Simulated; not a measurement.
# TlWCl6: properties of a relaxed candidate, part 3 of 4

Aim: for this structure of TlWCl6, see whether it has a gap, which orbitals make up the states near it and how charge is shared, tighten the relaxation and compute its phonons.

DFT PBE, scalar-relativistic, plane waves, PAW. The steps go on from the part before.

### 4 Relaxing to 0.001 eV/Å, on the response runs' mesh and smearing

input.yaml

```yaml
crystal:
  lattice:
    - [6.8258190438, 0.02830839, 0.0251969826]
    - [3.3664881708, 5.9375269379, -0.0014792251]
    - [3.3598643401, 2.0165341923, 6.2941722538]
  atoms:
    - { symbol: Tl, position: [0.0, 0.0, 0.0] }
    - { symbol: W, position: [0.5, 0.5, 0.5], spin: 0.63 }
    - { symbol: Cl, position: [0.1251668389, 0.6753209176, 0.7146672211] }
    - { symbol: Cl, position: [0.8748331611, 0.3246790824, 0.2853327789] }
    - { symbol: Cl, position: [0.6776487206, 0.4852816753, 0.714131141] }
    - { symbol: Cl, position: [0.3223512794, 0.5147183247, 0.285868859] }
    - { symbol: Cl, position: [0.4855771689, 0.1233386604, 0.7146041149] }
    - { symbol: Cl, position: [0.5144228311, 0.8766613396, 0.2853958851] }
basis:
  ecutwfc: 420
kpoints:
  mp_grid: { grid: [8, 8, 6] }
hamiltonian:
  xc: pbe
scf:
  occupations: { method: gaussian, width: 0.2 }
output:
  forces: true
  stress: true
  eigenvalues: true
  populations: true
magnetization:
  spin_polarized: true
relax:
  adjacent_minimum: "off"
  f_tol: 0.001
  max_steps: 60
  cell: { stress_tol: 0.01 }
```

Launch:

```sh
dft run input.yaml --threads 4 --pin off --max-ram 8192MiB --backend cpu --events-out ev --progress --plain --runs-dir out
```

Standard output:

```text
Warning: RAYON_NUM_THREADS=4 ignored (pool sized by the plan → 4); use --threads N
Engine: dft, x86_64-unknown-linux-gnu
Pseudopotentials: kind: paw
Pseudopotential: Tl, paw, valence charge 13, recommended cutoff 420 eV (normal), Tl.paw
Pseudopotential: W, paw, valence charge 14, recommended cutoff 420 eV (normal), W.paw
Pseudopotential: Cl, paw, valence charge 7, recommended cutoff 420 eV (normal), Cl.paw
Functional definition: PBE
  parameter kappa = 0.804
  parameter beta = 0.06672455060314922
  exchange = pbe_x(kappa = kappa, mu = beta*pi^2/3)
  correlation = pbe_c(beta = beta)
Crystal: 8 atoms, lattice volume = 254.182 Å³
Basis set: ecut = 420 eV, 5011 PW (Γ), exchange–correlation on 96×96×100 points (8 copies of the dense FFT grid, shifted against one another)
Bands: 43, of which v1, the nominal top of the filled ones, is band 35 counted from 1 (34 counted from 0)
Symmetry: 2 space group operations
Space group: P-1 (ITA 2), of the structure as read, at distance tolerance 6.3e-5 Å
Magnetic group: BNS 2.4 (UNI 4), of the structure as read, at distance tolerance 6.3e-5 Å
k-points: 196 of 384
Non-local potential: Tl, projectors of the file, l = 0: 2, l = 1: 2, l = 2: 2, l = 3: 1
Non-local potential: W, projectors of the file, l = 0: 3, l = 1: 2, l = 2: 2, l = 3: 1
Non-local potential: Cl, projectors of the file, l = 0: 2, l = 1: 2, l = 2: 2
PAW form: soft (Blöchl's): semilocal exchange-correlation on the pseudo side does not see the compensation charge
PAW one-centre angular grid: Tl, 590 points (default); XC on 64 Gauss nodes
PAW one-centre angular grid: W, 590 points (default); XC on 64 Gauss nodes
PAW one-centre angular grid: Cl, 110 points (default); XC on 64 Gauss nodes
Initial density: superposition of atomic densities (chi_scale 0.1, normalization cell, long waves kept (reshape's long-wave potential 0.09 eV rms))
Starting moments: Σ|m| = 0.63 μB on 1 of 8 sites
Initial wavefunctions: pseudopotential atomic-orbital guess
Functional: x = pbe(κ = 0.804, μ = 0.2195149727645171), c = pbe(β = 0.06672455060314922)
SCF iter   1: F=—  HF=-28314.909199 eV  |F-HF|=—  |Δ(HF+E_count)|=         —  Δρ=1.73e-2 (↑1.65e-2 ↓1.73e-2)  dr2=6.15e0  dr2_m=1.30e-2  M=0.792 μB ∫|m|=0.827 μB  β_m=0.30  ethr=3.10e-3  ⟨swp⟩=6.3  Hψ=65363  notcnv=0
Mixer restart at iter 1: flushing history
preconditioner: auto → Kerker (q_TF=auto, 2.195 Å⁻¹)  [metal: Δε(μ)=0.004 eV  Ē_g=10.600 eV  σ=0.200 eV  W_gap=0.01  n_scr=52 (ndim 8)  ℏωp=18.2 eV  f_vac=0.094  D(μ)=6.30/eV (n_scr^D=46)]
spin=Collinear: Kerker preconditioning applied to the charge; magnetization (m = ρ↑ − ρ↓) channel mixes plain (no charge-response kernel on spin).
SCF iter   2: F=—  HF=-28314.276656 eV  |F-HF|=—  |Δ(HF+E_count)|=   6.33e-1  Δρ=1.27e-2 (↑1.14e-2 ↓1.27e-2)  dr2=3.29e0  dr2_m=1.01e-2  M=0.832 μB ∫|m|=0.865 μB  β_m=0.64  ethr=3.10e-3  ⟨swp⟩=2.2  Hψ=22683  notcnv=0  defer=133
SCF iter   3: F=—  HF=-28313.360040 eV  |F-HF|=—  |Δ(HF+E_count)|=   9.17e-1  Δρ=3.36e-3 (↑3.36e-3 ↓2.66e-3)  dr2=2.12e-1  dr2_m=3.54e-3  M=0.963 μB ∫|m|=1.021 μB  β_m=0.82  ethr=3.10e-3  ⟨swp⟩=3.0  Hψ=35054  notcnv=0  defer=392
SCF iter   4: F=—  HF=-28313.369050 eV  |F-HF|=—  |Δ(HF+E_count)|=         —  Δρ=1.24e-3 (↑1.24e-3 ↓1.00e-3)  dr2=4.56e-2  dr2_m=6.32e-4  M=0.999 μB ∫|m|=1.102 μB  β_m=0.82  ethr=3.07e-4  ⟨swp⟩=2.1  Hψ=32719  notcnv=0  defer=392
Mixer restart at iter 4: flushing history
SCF iter   5: F=—  HF=-28313.359304 eV  |F-HF|=—  |Δ(HF+E_count)|=   9.75e-3  Δρ=6.71e-4 (↑6.38e-4 ↓6.71e-4)  dr2=2.05e-2  dr2_m=8.31e-5  M=0.999 μB ∫|m|=1.109 μB  β_m=0.91  ethr=6.61e-5  ⟨swp⟩=1.1  Hψ=16907  notcnv=0  defer=392
SCF iter   6: F=—  HF=-28313.354077 eV  |F-HF|=—  |Δ(HF+E_count)|=   5.23e-3  Δρ=2.88e-4 (↑2.88e-4 ↓2.68e-4)  dr2=3.95e-3  dr2_m=6.40e-6  M=0.999 μB ∫|m|=1.115 μB  β_m=0.96  ethr=2.96e-5  ⟨swp⟩=2.4  Hψ=26572  notcnv=0  defer=392
SCF iter   7: F=—  HF=-28313.353521 eV  |F-HF|=—  |Δ(HF+E_count)|=   5.55e-4  Δρ=1.54e-4 (↑1.20e-4 ↓1.54e-4)  dr2=4.18e-4  dr2_m=3.50e-6  M=0.999 μB ∫|m|=1.115 μB  β_m=0.98  ethr=5.72e-6  ⟨swp⟩=2.0  Hψ=26571  notcnv=0  defer=392
SCF iter   8: F=—  HF=-28313.353733 eV  |F-HF|=—  |Δ(HF+E_count)|=   2.12e-4  Δρ=6.42e-5 (↑4.88e-5 ↓6.42e-5)  dr2=6.17e-5  dr2_m=9.00e-7  M=0.999 μB ∫|m|=1.115 μB  β_m=0.99  ethr=6.06e-7  ⟨swp⟩=2.5  Hψ=30300  notcnv=0  defer=392
SCF iter   9: F=—  HF=-28313.353765 eV  |F-HF|=—  |Δ(HF+E_count)|=   3.14e-5  Δρ=2.34e-5 (↑2.34e-5 ↓1.90e-5)  dr2=1.06e-5  dr2_m=5.72e-8  M=0.999 μB ∫|m|=1.114 μB  β_m=0.99  ethr=8.94e-8  ⟨swp⟩=2.0  Hψ=25822  notcnv=0  defer=392
SCF iter  10: F=—  HF=-28313.353775 eV  |F-HF|=—  |Δ(HF+E_count)|=   1.05e-5  Δρ=7.21e-6 (↑6.50e-6 ↓7.21e-6)  dr2=9.53e-7  dr2_m=4.31e-9  M=0.999 μB ∫|m|=1.114 μB  β_m=1.00  ethr=1.53e-8  ⟨swp⟩=2.0  Hψ=25739  notcnv=0  defer=392
SCF iter  11: F=—  HF=-28313.353776 eV  |F-HF|=—  |Δ(HF+E_count)|=   1.06e-6  Δρ=2.39e-6 (↑2.39e-6 ↓1.70e-6)  dr2=9.19e-8  dr2_m=1.64e-9  M=0.999 μB ∫|m|=1.114 μB  β_m=1.00  ethr=1.38e-9  ⟨swp⟩=2.0  Hψ=24643  notcnv=0  defer=392
SCF iter  12: F=-28313.353776 eV  HF=-28313.353776 eV  |F-HF|=5.99e-9  |Δ(HF+E_count)|=   7.11e-8  Δρ=6.45e-7 (↑6.45e-7 ↓6.15e-7)  dr2=1.15e-8  dr2_m=1.68e-11  M=0.999 μB ∫|m|=1.114 μB  ethr=1.33e-10  ⟨swp⟩=11.4  Hψ=70866  notcnv=0
SCF 1 converged in 12 iterations: F = -28313.353776 eV  dr2 = 1.15e-8
relax step   1: F+E_penalty+E_count = -28313.35377624 eV  Δ(F+E_penalty+E_count) = +0.000e0 eV  max|allowed force component| = 3.282e-3 eV/Å  Δτ_max = 0.0000 Å  P = +0.044 GPa  Ω = 254.182 Å³  (12 SCF iters, dr2 threshold 1.00e-7 eV, accepted)
[... from here on, the SCF cycles and remarks between the steps are left out ...]
relax step   2: F+E_penalty+E_count = -28313.35383803 eV  Δ(F+E_penalty+E_count) = -6.179e-5 eV  max|allowed force component| = 4.413e-3 eV/Å  Δτ_max = 0.0034 Å  P = +0.012 GPa  Ω = 254.759 Å³  energy of the carried Pulay correction = -4.026e-5 eV  (9 SCF iters, dr2 threshold 8.00e-9 eV, accepted)
relax step   3: F+E_penalty+E_count = -28313.35384980 eV  Δ(F+E_penalty+E_count) = -1.177e-5 eV  max|allowed force component| = 3.109e-3 eV/Å  Δτ_max = 0.0045 Å  P = -0.012 GPa  Ω = 255.542 Å³  energy of the carried Pulay correction = -9.486e-5 eV  (9 SCF iters, dr2 threshold 1.36e-9 eV, accepted)
relax step   4: F+E_penalty+E_count = -28313.35386522 eV  Δ(F+E_penalty+E_count) = -1.542e-5 eV  max|allowed force component| = 5.801e-4 eV/Å  Δτ_max = 0.0029 Å  P = +0.001 GPa  Ω = 255.593 Å³  energy of the carried Pulay correction = -9.836e-5 eV  (8 SCF iters, dr2 threshold 8.10e-10 eV, accepted)
relax step   5: F+E_penalty+E_count = -28313.35386515 eV  Δ(F+E_penalty+E_count) = +6.931e-8 eV  max|allowed force component| = 1.029e-3 eV/Å  Δτ_max = 0.0028 Å  P = +0.002 GPa  Ω = 255.655 Å³  energy of the carried Pulay correction = -1.027e-4 eV  (12 SCF iters, accepted)
relax step   6: F+E_penalty+E_count = -28313.35385399 eV  Δ(F+E_penalty+E_count) = +1.116e-5 eV  max|allowed force component| = 3.222e-3 eV/Å  Δτ_max = 0.0030 Å  P = +0.001 GPa  Ω = 255.698 Å³  energy of the carried Pulay correction = -1.057e-4 eV  (9 SCF iters, dr2 threshold 6.62e-11 eV, rejected (line search))
relax step   7: F+E_penalty+E_count = -28313.35386820 eV  Δ(F+E_penalty+E_count) = -3.053e-6 eV  max|allowed force component| = 9.028e-5 eV/Å  Δτ_max = 0.0013 Å  P = -0.000 GPa  Ω = 255.649 Å³  energy of the carried Pulay correction = -1.023e-4 eV  (11 SCF iters, accepted)
relax step   8: F+E_penalty+E_count = -28313.35387011 eV  Δ(F+E_penalty+E_count) = -1.909e-6 eV  max|allowed force component| = 3.826e-4 eV/Å  Δτ_max = 0.0014 Å  P = +0.000 GPa  Ω = 255.632 Å³  energy of the carried Pulay correction = -1.011e-4 eV  (11 SCF iters, accepted)
relax step   9: F+E_penalty+E_count = -28313.35397332 eV  Δ(F+E_penalty+E_count) = -1.032e-4 eV  max|allowed force component| = 3.811e-4 eV/Å  Δτ_max = 0.0000 Å  P = +0.001 GPa  Ω = 255.632 Å³  stress off target by 1.43e-3 GPa  SCF on the basis re-selected at this cell (its energy is not comparable with the rows above)  (8 SCF iters)
basis re-selected at this cell: Δ(F+E_penalty+E_count) = -1.032e-4 eV, ΔP = +0.000 GPa vs the last step (what re-selecting the basis moved, of the pressure what is left beyond the Pulay correction that the steps carried, after the strain that the cell walked since its last selection, with what the two solves' SCF thresholds leave and, on support functions, any second-order correction that the steps lacked; it is no measure of the basis error at this ecutwfc). This SCF's stress stands 1.43e-3 GPa from its target on what of the cell is left free (relax.cell.stress_tol is 1.00e-2 GPa) and its largest allowed force component is 3.81e-4 eV/Å (relax.f_tol is 1.00e-3 eV/Å): within both
SCF converged after 8 iterations
Magnetization: 0.9994 μB (34.9997 up, 34.0003 down)
Absolute magnetization: 1.1122 μB (∫|ρ↑−ρ↓|, with the PAW one-centre terms)
Spin contamination: 0.0098 ħ² per cell (⟨S²⟩ above its minimum at these occupations)
Per-site moments (μB) at R_I (Å): [(0.00830026764087122, 1.3623089912656174), (0.5753497117403765, 0.9671704170060841), (0.010094128101898667, 0.9671784840184652), (0.010094128101898619, 0.9671784840184646), (0.010087716326024109, 0.9671704170060841), (0.010087716326024012, 0.9671704170060843), (0.01009104007764012, 0.9671735178894141), (0.010091040077640211, 0.9671735178894142)]
Free energy (F): -28313.353973 eV
Harris-Foulkes:  -28313.353973 eV  (|F-HF|=3.64e-12)
Internal energy: -28313.234401 eV  (E = F + TS)
E sigma→0 (E₀):  -28313.294187 eV
Entropy (-TS):   -0.119572 eV (-14.946 meV/atom)
Fermi energy:    3.140156 eV
--- Per-component energies (eV) ---
  E_band       = -609.174537
  E_kinetic    = 1739.491173
  E_local      = -5047.345445  (includes V_loc(G=0)·N_el)
  E_nonlocal   = 488.577750
  E_hartree    = 1844.825610
  E_xc         = -1135.659958
  E_vxc        = -1105.905408  (∫ρ·V_xc dr)
  E_paw        = -22678.775204  (= ΣΔE_a)
  E_vpaw       = -373.644307  (= ΣTr[D̂ρ^β])
  E_aug_tail   = 0.000510  (compensation charges beyond the density's cutoff)
  E_ewald      = -3524.348838
  E_smearing   = -0.119572  (= −TS)
  E_closure    = 0.000000  (closes the sum)
  Σ components = -28313.353973   (vs F -28313.353973, Δ=0.00e0)
--- Forces (eV/Å), atoms counted from 1 ---
  atom   1  Tl     0.00000000     0.00000000     0.00000000
  atom   2  W      0.00000000     0.00000000     0.00000000
  atom   3  Cl     0.00007992    -0.00011487     0.00031422
  atom   4  Cl    -0.00007992     0.00011487    -0.00031422
  atom   5  Cl     0.00002292     0.00038112     0.00002837
  atom   6  Cl    -0.00002292    -0.00038112    -0.00002837
  atom   7  Cl    -0.00033995     0.00006323     0.00007304
  atom   8  Cl     0.00033995    -0.00006323    -0.00007304
  max |Σ_I F_I| component: 0.00e0 eV/Å
--- Stress (GPa, compression-positive) ---
        0.000337       0.000930       0.000012
        0.000930      -0.000003       0.000272
        0.000012       0.000272       0.001308
  P = ⅓ Tr σ = 0.0005 GPa (0.005 kbar)
--- Band table (eV; the first three rows and the last of 392) ---
  k-point 0 ↑: bands = ["-72.9191", "-37.1599", "-37.1309", "-37.1309", "-12.7651", "-12.0657", "-12.0657", "-11.9216", "-11.8749", "-11.8748", "-7.8409", "-7.8408", "-7.8338", "-7.8335", "-7.8335", "-3.2320", "-2.2103", "-2.2102", "-1.8349", "-1.6912", "-1.6911", "-1.4083", "-1.1692", "-1.1690", "-1.1015", "0.0363", "0.4243", "0.4248", "0.7575", "0.7579", "0.7924", "0.9279", "0.9280", "1.2543", "3.0725", "3.1892", "3.1894", "6.4426", "6.5268", "6.5271", "6.8695", "6.8703", "8.4526"]
[... 3 lines left out ...]
--- Relaxed structure (8 steps of the walk, 7 accepted, 1 SCFs on fresh bases) ---
  F+E_penalty+E_count = -28313.35397332 eV   max|allowed force component| = 3.811e-4 eV/Å   (the final SCF, on the basis selected at the relaxed cell)
  cell:  # Å, volume = 255.6322 Å³
    - [6.848399854495773, 0.04043469274460871, 0.032395237081883646]
    - [3.388121712691151, 5.951621740979922, -0.0037814828748097286]
    - [3.3811590357404575, 2.0190505978136235, 6.302254330674793]
  atoms:
    - { symbol: Tl, position: [0.0, 0.0, 0.0] }
    - { symbol: W, position: [0.5, 0.5, 0.5] }
    - { symbol: Cl, position: [0.12495298932362392, 0.6767127643164573, 0.7142161424612863] }
    - { symbol: Cl, position: [0.8750470106763764, 0.32328723568354256, 0.2857838575387138] }
    - { symbol: Cl, position: [0.6767832777054417, 0.48410745653528414, 0.7142604451576626] }
    - { symbol: Cl, position: [0.3232167222945583, 0.5158925434647161, 0.2857395548423373] }
    - { symbol: Cl, position: [0.48413636215686995, 0.12486803111986103, 0.714242187986232] }
    - { symbol: Cl, position: [0.5158636378431302, 0.8751319688801391, 0.2857578120137681] }
--- Löwdin populations: 8 sites ---
  site symbol       q [e]    m [muB]
     0     Tl     12.5840     0.0340
     1      W     12.8298     0.8437
     2     Cl      7.2208     0.0160
     3     Cl      7.2208     0.0160
     4     Cl      7.2207     0.0160
     5     Cl      7.2207     0.0160
     6     Cl      7.2208     0.0160
     7     Cl      7.2208     0.0160
  spilling = 0.003793 (of n_electrons = 69.000000)
```

Wall time 6.9 min (4 threads of Intel Xeon 6975P-C (Granite Rapids), shared host); peak memory 2.7 GiB.

Step by step:

| step | E - E(step 1) (eV/cell) | largest force component (eV/Å) | pressure (GPa) | volume (Å³) |
| --- | --- | --- | --- | --- |
| 1 | 0.0000 | 0.0033 | 0.04 | 254.18 |
| 2 | -0.0001 | 0.0044 | 0.01 | 254.76 |
| 3 | -0.0001 | 0.0031 | -0.01 | 255.54 |
| 4 | -0.0001 | 0.0006 | 0.00 | 255.59 |
| 5 | -0.0001 | 0.0010 | 0.00 | 255.66 |
| 6 | -0.0001 | 0.0032 | 0.00 | 255.70 |
| 7 | -0.0001 | 0.0001 | 0.00 | 255.65 |
| 8 | -0.0001 | 0.0004 | 0.00 | 255.63 |
| 9 | -0.0002 | 0.0004 | 0.00 | 255.63 |

Step 1 is the start. Step 9 repeats the geometry before it on a plane-wave basis chosen anew for that cell, so its energy need not be comparable with the rows above. Step 6 was tried and not accepted.

|  | before | after | change |
| --- | --- | --- | --- |
| a (Å) | 6.826 | 6.849 | +0.3 % |
| b (Å) | 6.826 | 6.848 | +0.3 % |
| c (Å) | 7.414 | 7.432 | +0.2 % |
| α (°) | 62.62 | 62.57 | -0.1 % |
| β (°) | 62.78 | 62.58 | -0.3 % |
| γ (°) | 60.21 | 60.01 | -0.3 % |
| volume (Å³/atom) | 31.77 | 31.95 | +0.6 % |
| shortest distance (Å) | 2.344 | 2.345 | 0.0 % |
| space group (0.01 Å) | P-1 | R-3 | changed |

Forces and stress were held to the start's 2 operations: a distortion of lower symmetry was not tested.

By site:

```csv
atom,moment in the atom's sphere (μB),Löwdin electrons
Tl1,0.01,12.58
W2,0.58,12.83
Cl3,0.01,7.22
Cl4,0.01,7.22
Cl5,0.01,7.22
Cl6,0.01,7.22
Cl7,0.01,7.22
Cl8,0.01,7.22
```

The Löwdin counts miss 0.26 of the 69 electrons, which the atomic orbitals do not span, so they are no charges.

[end of part 3 of 4]
